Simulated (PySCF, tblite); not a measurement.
**C6H13NSeSi: geometry, infrared bands and NMR shifts**

Aim: predict the infrared bands and NMR shifts of C6H13NSeSi (`CCCC[Si@](C)([SeH])C#N`).

Computed with tblite 0.8.0 and PySCF 2.14.0, with density-fitted response routines of our own, on a single molecule in the gas phase. Atoms count from 0, in the outputs and in this text.

## (1) The starting structure

22 atoms, charge 0, multiplicity 1; geometry from: force field or distance geometry start.

Bonds of the start (Å): C0–C1 1.49, C1–C2 1.55, C2–C3 1.52, C3–Si4 1.85, Si4–C5 1.86, Si4–Se6 2.30, Si4–C7 1.82, C7–N8 1.16, C0–H9 1.12, C0–H10 1.09, C0–H11 1.14, C1–H12 1.08, C1–H13 1.11, C2–H14 1.08, C2–H15 1.14, C3–H16 1.12, C3–H17 1.11, C5–H18 1.13, C5–H19 1.13, C5–H20 1.11, Se6–H21 1.55.

## (2) Optimising the geometry with GFN2-xTB

What the job is given:

```
{"job": {"kind": "relax", "xc": "GFN2-xTB", "basis": "xTB"}, "charge": 0, "multiplicity": 1}
C     -3.104100    -0.304100     1.252000
C     -2.195000     0.136400     0.151700
C     -0.732600    -0.299200     0.403600
C      0.035500     0.230900    -0.800100
Si     1.838800    -0.181300    -0.715500
C      2.794100     0.858900     0.492200
Se     2.676400     0.300200    -2.801100
C      2.153700    -1.912300    -0.268400
N      2.351200    -3.013100     0.027500
H     -3.565500     0.600200     1.719300
H     -2.672700    -0.993200     1.977100
H     -3.990300    -0.837100     0.777400
H     -2.522400    -0.305600    -0.773400
H     -2.262300     1.244300     0.084100
H     -0.660400    -1.363200     0.554800
H     -0.393900     0.290200     1.313000
H     -0.147200     1.331000    -0.825100
H     -0.400200    -0.259000    -1.699100
H      2.977900     0.266600     1.434800
H      3.812100     1.086300     0.047100
H      2.310300     1.834200     0.684400
H      1.686100     1.308300    -3.437900
```

Command:

```bash
$ OMP_NUM_THREADS=1 python probes_run.py task.json out
```

One launch serves the whole session: the jobs run in the order shown.

Output:

```text
step      E/eV     max force
  0    -741.08857    2.769
  1    -741.28082    7.047
  2    -741.35125    3.455
  3    -741.56301    1.193
  4    -741.60813    0.453
  5    -741.65452    0.942
  6    -741.68479    0.700
  7    -741.71163    0.370
  8    -741.72401    0.212
  9    -741.73339    0.252
 10    -741.74137    0.307
 11    -741.74893    0.261
 12    -741.75568    0.195
 13    -741.76059    0.160
 14    -741.76456    0.180
 15    -741.76833    0.160
 16    -741.77128    0.113
 17    -741.77371    0.124
 18    -741.77603    0.110
 19    -741.77847    0.123
 20    -741.78114    0.124
 21    -741.78389    0.115
 22    -741.78660    0.136
 23    -741.78938    0.142
 24    -741.79200    0.120
 25    -741.79416    0.114
 26    -741.79608    0.101
 27    -741.79793    0.119
 28    -741.79980    0.123
 29    -741.80161    0.110
 30    -741.80314    0.079
 31    -741.80443    0.109
 32    -741.80570    0.108
 33    -741.80714    0.108
 34    -741.80908    0.125
 35    -741.81202    0.154
 36    -741.81627    0.201
 37    -741.82197    0.214
 38    -741.82943    0.211
 39    -741.83715    0.202
 40    -741.84469    0.197
 41    -741.85249    0.296
 42    -741.85133    0.362
 43    -741.86672    0.245
 44    -741.87293    0.166
 45    -741.88052    0.189
 46    -741.88641    0.191
 47    -741.89167    0.191
 48    -741.89614    0.180
 49    -741.89901    0.118
 50    -741.90229    0.119
 51    -741.90517    0.148
 52    -741.90765    0.127
 53    -741.90937    0.066
 54    -741.91043    0.070
 55    -741.91115    0.067
 56    -741.91186    0.073
 57    -741.91254    0.062
 58    -741.91311    0.052
 59    -741.91360    0.051
 60    -741.91402    0.054
 61    -741.91470    0.053
 62    -741.91543    0.067
 63    -741.91623    0.067
 64    -741.91705    0.063
 65    -741.91787    0.057
 66    -741.91855    0.043
 67    -741.91908    0.048
 68    -741.91951    0.043
 69    -741.91993    0.043
 70    -741.92032    0.046
 71    -741.92066    0.046
 72    -741.92102    0.041
 73    -741.92150    0.046
 74    -741.92211    0.061
 75    -741.92270    0.051
 76    -741.92309    0.047
 77    -741.92334    0.048
 78    -741.92358    0.043
 79    -741.92386    0.050
 80    -741.92419    0.051
 81    -741.92453    0.043
 82    -741.92486    0.042
 83    -741.92518    0.052
 84    -741.92547    0.051
 85    -741.92577    0.042
 86    -741.92605    0.041
 87    -741.92640    0.050
 88    -741.92683    0.051
 89    -741.92737    0.065
 90    -741.92787    0.052
 91    -741.92829    0.038
 92    -741.92858    0.047
 93    -741.92887    0.054
 94    -741.92920    0.056
 95    -741.92961    0.044
 96    -741.93000    0.063
 97    -741.93040    0.053
 98    -741.93073    0.052
 99    -741.93111    0.065
100    -741.93146    0.055
101    -741.93187    0.044
102    -741.93213    0.046
103    -741.93259    0.076
104    -741.93311    0.087
105    -741.93370    0.194
106    -741.93416    0.131
107    -741.93463    0.044
108    -741.93495    0.057
109    -741.93518    0.065
110    -741.93550    0.052
111    -741.93594    0.054
112    -741.93611    0.042
113    -741.93627    0.020
114    -741.93639    0.020
115    -741.93646    0.019
116    -741.93655    0.018
117    -741.93663    0.017
118    -741.93669    0.017
119    -741.93674    0.016
120    -741.93681    0.020
121    -741.93691    0.020
122    -741.93700    0.022
123    -741.93707    0.021
124    -741.93714    0.020
125    -741.93725    0.023
126    -741.93740    0.030
127    -741.93758    0.034
128    -741.93776    0.027
129    -741.93795    0.026
130    -741.93808    0.033
131    -741.93805    0.084
132    -741.93834    0.032
133    -741.93843    0.024
134    -741.93857    0.018
135    -741.93868    0.024
136    -741.93881    0.030
137    -741.93894    0.020
138    -741.93907    0.022
139    -741.93919    0.020
140    -741.93931    0.027
141    -741.93942    0.021
142    -741.93953    0.022
143    -741.93965    0.018
144    -741.93974    0.017
145    -741.93982    0.016
146    -741.93988    0.019
147    -741.93995    0.013
148    -741.94002    0.018
149    -741.94007    0.016
150    -741.94010    0.012
151    -741.94014    0.009
```

The steps of the relaxation: (not every step is listed)

| step | energy from step 0 (eV) | largest force (eV/Å) |
| --- | --- | --- |
| 0 | 0.0000 | 2.7690 |
| 1 | -0.1922 | 7.0471 |
| 2 | -0.2627 | 3.4553 |
| 3 | -0.4744 | 1.1931 |
| 4 | -0.5196 | 0.4533 |
| 5 | -0.5660 | 0.9423 |
| 6 | -0.5962 | 0.6996 |
| 7 | -0.6231 | 0.3705 |
| 8 | -0.6354 | 0.2123 |
| 21 | -0.6953 | 0.1149 |
| 34 | -0.7205 | 0.1247 |
| 47 | -0.8031 | 0.1915 |
| 60 | -0.8255 | 0.0540 |
| 73 | -0.8329 | 0.0463 |
| 86 | -0.8375 | 0.0410 |
| 99 | -0.8425 | 0.0650 |
| 112 | -0.8475 | 0.0424 |
| 125 | -0.8487 | 0.0234 |
| 138 | -0.8505 | 0.0216 |
| 146 | -0.8513 | 0.0193 |
| 147 | -0.8514 | 0.0135 |
| 148 | -0.8514 | 0.0175 |
| 149 | -0.8515 | 0.0155 |
| 150 | -0.8515 | 0.0124 |
| 151 | -0.8516 | 0.0093 |

Distances of close pairs at the start and the end, largest changes first:

| bond | before (Å) | after (Å) | change (Å) |
| --- | --- | --- | --- |
| Se6–H21 | 1.550 | 1.434 | -0.116 |
| Si4–C7 | 1.815 | 1.879 | +0.063 |
| C3–Si4 | 1.852 | 1.906 | +0.054 |
| C0–H11 | 1.138 | 1.087 | -0.050 |
| C5–H19 | 1.134 | 1.087 | -0.047 |
| C2–H15 | 1.135 | 1.092 | -0.043 |
| C5–H18 | 1.128 | 1.085 | -0.043 |
| Si4–C5 | 1.858 | 1.898 | +0.040 |

The next job starts from the end point, and lists it.

## (3) Harmonic vibrations with GFN2-xTB

What the job is given:

```
{"job": {"kind": "ir", "xc": "GFN2-xTB", "basis": "xTB"}, "charge": 0, "multiplicity": 1}
C     -3.055676    -0.333148     1.398519
C     -2.282578     0.064458     0.147303
C     -0.778227    -0.136257     0.318881
C     -0.006437     0.293808    -0.926101
Si     1.874770     0.031469    -0.765579
C      2.698860     0.926354     0.691232
Se     2.946061     0.735713    -2.695980
C      2.167704    -1.815241    -0.584504
N      2.334718    -2.944182    -0.491981
H     -2.745336     0.271100     2.248549
H     -2.879547    -1.379380     1.638805
H     -4.123113    -0.191251     1.247115
H     -2.630456    -0.533754    -0.697991
H     -2.480538     1.114004    -0.084326
H     -0.576209    -1.189283     0.527727
H     -0.436984     0.442455     1.179843
H     -0.206323     1.348735    -1.127656
H     -0.382190    -0.263710    -1.787588
H      2.312927     0.574678     1.642860
H      3.774002     0.768151     0.684332
H      2.520834     1.996678     0.627609
H      1.943327     0.237986    -3.592703
```

Output:

```text
mode    cm-1     km/mol
  1      27.4      1.20
  2      52.0      1.22
  3      63.3      3.36
  4      70.3      5.38
  5      79.6     15.01
  6      98.4      3.83
  7     106.6      4.92
  8     118.2      4.40
  9     126.9      3.27
 10     161.7      2.60
 11     175.0      3.73
 12     236.3      0.17
 13     254.5      6.29
 14     307.7      1.06
 15     332.2      9.78
 16     396.1     21.79
 17     403.0     86.06
 18     579.3     19.38
 19     587.2     26.23
 20     701.7      7.50
 21     732.2     34.32
 22     784.9     29.28
 23     801.2     47.26
 24     823.4    108.09
 25     832.8    109.05
 26     906.1     21.61
 27     938.0      5.06
 28    1027.6      9.34
 29    1070.0      8.69
 30    1100.8     13.06
 31    1114.7     16.89
 32    1212.3      1.32
 33    1229.4     10.64
 34    1268.0      0.07
 35    1291.3      1.02
 36    1318.0      4.71
 37    1361.5     18.36
 38    1371.0      2.10
 39    1417.0      1.43
 40    1462.4      0.88
 41    1465.1      0.91
 42    1467.6      1.24
 43    1495.8      0.23
 44    1497.8      0.14
 45    1503.4      3.54
 46    1505.9      1.66
 47    2094.3    351.34
 48    2344.4     35.58
 49    2952.4     12.13
 50    2960.6      1.44
 51    2967.8     18.20
 52    2974.7     83.87
 53    2977.5     16.80
 54    2984.9     62.44
 55    3030.1     52.01
 56    3031.6     14.03
 57    3034.5     48.50
 58    3035.6     12.13
 59    3040.0     35.30
 60    3046.0     16.43
```

Which atoms move in the most intense modes:

| cm⁻¹ | km/mol | atoms |
| --- | --- | --- |
| 403 | 86.1 | Si4 39 %, C3 13 %, C7 12 % |
| 823 | 108.1 | H18 39 %, H20 23 %, C5 17 %, H19 11 % |
| 833 | 109.0 | H19 32 %, H20 19 %, Si4 17 %, C5 13 % |
| 2094 | 351.3 | H21 99 % |
| 2975 | 83.9 | H15 38 %, H13 29 %, H14 14 % |
| 2985 | 62.4 | H15 35 %, H14 27 %, H12 19 %, H13 11 % |
| 3030 | 52.0 | H9 79 % |
| 3034 | 48.5 | H10 64 %, H11 21 % |

## (4) Nuclear shieldings: PBE0/pcSseg-1

Same as in step 3 but for these lines:

```diff
@@ -1,2 +1,2 @@
-{"job": {"kind": "ir", "xc": "GFN2-xTB", "basis": "xTB"}, "charge": 0, "multiplicity": 1}
+{"job": {"kind": "nmr", "xc": "PBE0", "basis": "pcSseg-1"}, "charge": 0, "multiplicity": 1}
 C     -3.055676    -0.333148     1.398519
```

Level: GIAO PBE0/pcSseg-1 NMR shielding, non-relativistic, gas phase.

Output:

```text
coarse grid: 82080 points
cycle   1  E = -2981.1563296610  dE = -3.182e-01  |g| = 8.593e-01  |ddm| = 4.275e+00
cycle   2  E = -2981.0513609903  dE =  1.050e-01  |g| = 9.618e-01  |ddm| = 1.125e+00
cycle   3  E = -2981.2083322944  dE = -1.570e-01  |g| = 4.587e-01  |ddm| = 8.574e-01
cycle   4  E = -2981.2512208312  dE = -4.289e-02  |g| = 9.698e-02  |ddm| = 2.762e-01
cycle   5  E = -2981.2533085622  dE = -2.088e-03  |g| = 1.749e-02  |ddm| = 8.653e-02
cycle   6  E = -2981.2533814264  dE = -7.286e-05  |g| = 3.879e-03  |ddm| = 2.031e-02
cycle   7  E = -2981.2533850011  dE = -3.575e-06  |g| = 1.213e-03  |ddm| = 4.698e-03
final grid: 173080 points
cycle   8  E = -2981.2534220022  dE =  8.686e-08  |g| = 1.420e-03  |ddm| = 3.205e-03
cycle   9  E = -2981.2534216718  dE =  3.304e-07  |g| = 1.835e-03  |ddm| = 2.750e-03
cycle  10  E = -2981.2534224700  dE = -7.982e-07  |g| = 3.076e-04  |ddm| = 1.578e-03
cycle  11  E = -2981.2534224906  dE = -2.052e-08  |g| = 4.466e-05  |ddm| = 1.894e-04
cycle  12  E = -2981.2534224910  dE = -4.711e-10  |g| = 8.122e-06  |ddm| = 4.291e-05
converged SCF energy = -2981.2534224910

GIAO shielding tensors (ppm)
atom      isotropic    diamagn.    paramagn.     s11        s22        s33       span
  0 C      169.999     245.462     -75.463    158.255    163.769    187.973     29.718
  1 C      154.586     248.025     -93.439    138.980    151.464    173.312     34.332
  2 C      157.058     254.091     -97.033    142.281    153.373    175.520     33.238
  3 C      159.329     257.253     -97.924    140.470    152.872    184.644     44.174
  4 Si     354.247     878.852    -524.604    311.645    370.577    380.521     68.876
  5 C      187.962     253.876     -65.913    179.505    189.804    194.578     15.072
  6 Se    2138.595    3000.271    -861.677   1961.673   1995.604   2458.508    496.835
  7 C       60.323     264.696    -204.373    -56.466    -53.335    290.770    347.236
  8 N      -91.648     338.482    -430.130   -280.262   -275.070    280.390    560.652
  9 H       30.754      29.720       1.034     26.411     29.253     36.598     10.187
 10 H       30.664      29.695       0.970     26.312     29.215     36.466     10.155
 11 H       30.410      26.795       3.615     25.535     27.459     38.237     12.702
 12 H       30.317      32.427      -2.110     25.305     30.817     34.830      9.525
 13 H       30.384      32.427      -2.043     25.334     30.989     34.829      9.495
 14 H       30.241      37.063      -6.822     24.642     32.356     33.724      9.082
 15 H       30.617      37.117      -6.499     24.646     33.097     34.109      9.463
 16 H       30.684      34.864      -4.180     25.732     31.903     34.416      8.684
 17 H       30.647      35.057      -4.410     25.566     32.212     34.164      8.598
 18 H       30.979      32.689      -1.710     25.840     28.959     38.139     12.299
 19 H       30.939      26.594       4.345     25.987     28.803     38.027     12.040
 20 H       31.334      30.673       0.661     27.244     28.483     38.275     11.030
 21 H       31.254      30.622       0.631     21.105     26.683     45.973     24.869
```

Run time: 2 min. Hardware: 1 thread of Arm Neoverse N1, shared host; peak memory 1.1 GiB.

The references, computed at this level on geometries of the same kind, shield at (ppm): 1H TMS 31.72, 13C TMS 186.9, 29Si TMS 349.2, 15N NH3 267.7, 77Se Me2Se 1758. Their shielding less the atom's gives the shift. The references are single molecules in the gas phase, so shifts against H2O, NH3, PH3, H3PO4 or CFCl3 are not on the usual liquid scales and can be off by tens of ppm. Atoms listed in one row are averaged.

| atoms | environment | σ (ppm) | δ (ppm) |
| --- | --- | --- | --- |
| C7 | nitrile carbon | 60.3 | 126.6 |
| C1 | sp3 CH2 | 154.6 | 32.3 |
| C2 | sp3 CH2 | 157.1 | 29.9 |
| C3 | sp3 CH2 bonded to Si | 159.3 | 27.6 |
| C0 | methyl carbon | 170.0 | 16.9 |
| C5 | methyl carbon bonded to Si | 188.0 | -1.0 |
| H14 | hydrogen on an sp3 CH2 | 30.24 | 1.48 |
| H12 | hydrogen on an sp3 CH2 | 30.32 | 1.40 |
| H13 | hydrogen on an sp3 CH2 | 30.38 | 1.33 |
| H9, H10, H11 | hydrogen on a methyl carbon | 30.61 | 1.11 |
| H15 | hydrogen on an sp3 CH2 | 30.62 | 1.10 |
| H17 | hydrogen on an sp3 CH2 bonded to Si | 30.65 | 1.07 |
| H16 | hydrogen on an sp3 CH2 bonded to Si | 30.68 | 1.03 |
| H18, H19, H20 | hydrogen on a methyl carbon bonded to Si | 31.08 | 0.63 |
| H21 | hydrogen on a selenium bonded to Si | 31.25 | 0.46 |
| Si4 | silicon bonded to 3 C, Se | 354.2 | -5.1 |
| Se6 | selenium bonded to Si, H | 2139 | -380 |
| N8 | nitrile nitrogen | -91.6 | 359.4 |

Charges from the same density, by scheme (e):

| atoms | Mulliken | IAO | Hirshfeld | ESP fit |
| --- | --- | --- | --- | --- |
| C0 | -0.26 | -0.42 | -0.12 | -0.41 |
| C1 | -0.26 | -0.24 | -0.06 | 0.01 |
| C2 | -0.29 | -0.24 | -0.07 | 0.37 |
| C3 | -0.52 | -0.53 | -0.15 | -0.43 |
| Si4 | 1.04 | 0.92 | 0.39 | 0.37 |
| C5 | -0.62 | -0.71 | -0.20 | -0.35 |
| Se6 | -0.42 | -0.22 | -0.09 | -0.29 |
| C7 | -0.21 | -0.16 | -0.04 | 0.15 |
| N8 | -0.21 | -0.20 | -0.20 | -0.38 |

Mayer bond orders: C0–C1 1.07, C1–C2 1.03, C2–C3 1.03, C3–Si4 0.92, Si4–C5 1.02, Si4–Se6 0.96, Si4–C7 0.78, C7–N8 2.92.

## (5) Summary of results

| quantity | value |
| --- | --- |
| strongest single infrared mode (GFN2-xTB) | 2094 cm⁻¹, 351 km/mol |
| zero-point energy (GFN2-xTB) | 109.1 kcal/mol |
| 13C shifts against TMS (PBE0/pcSseg-1) | 126.6, 32.3, 29.9, 27.6, 16.9, -1.0 ppm |
| 1H shifts against TMS (PBE0/pcSseg-1, means over atoms taken as alike) | 1.48, 1.40, 1.33, 1.11, 1.10, 1.07, 1.03, 0.63, 0.46 ppm |
| 29Si shifts against TMS (PBE0/pcSseg-1) | -5.1 ppm |
| 77Se shifts against Me2Se (PBE0/pcSseg-1) | -380 ppm |
| 15N shifts against NH3 (PBE0/pcSseg-1) | 359.4 ppm |

What this shows: The optimisation took 151 steps and gained 0.852 eV; among the close pairs (by a distance rule), Se6–H21 changed most, from 1.550 to 1.434 Å. All 60 modes are real, so the xTB geometry is a minimum. The strongest single mode, at 2094 cm⁻¹, moves mainly H21. GFN2-xTB is a fitted tight-binding method: band positions and strengths are rough. Its intensities can rank the bands wrongly. At PBE0/pcSseg-1: The widest tensor belongs to N8: span 561 ppm, with a paramagnetic part of -430 ppm. Spin-orbit coupling is left out, which matters for shieldings and couplings at and beside the heavy atoms.
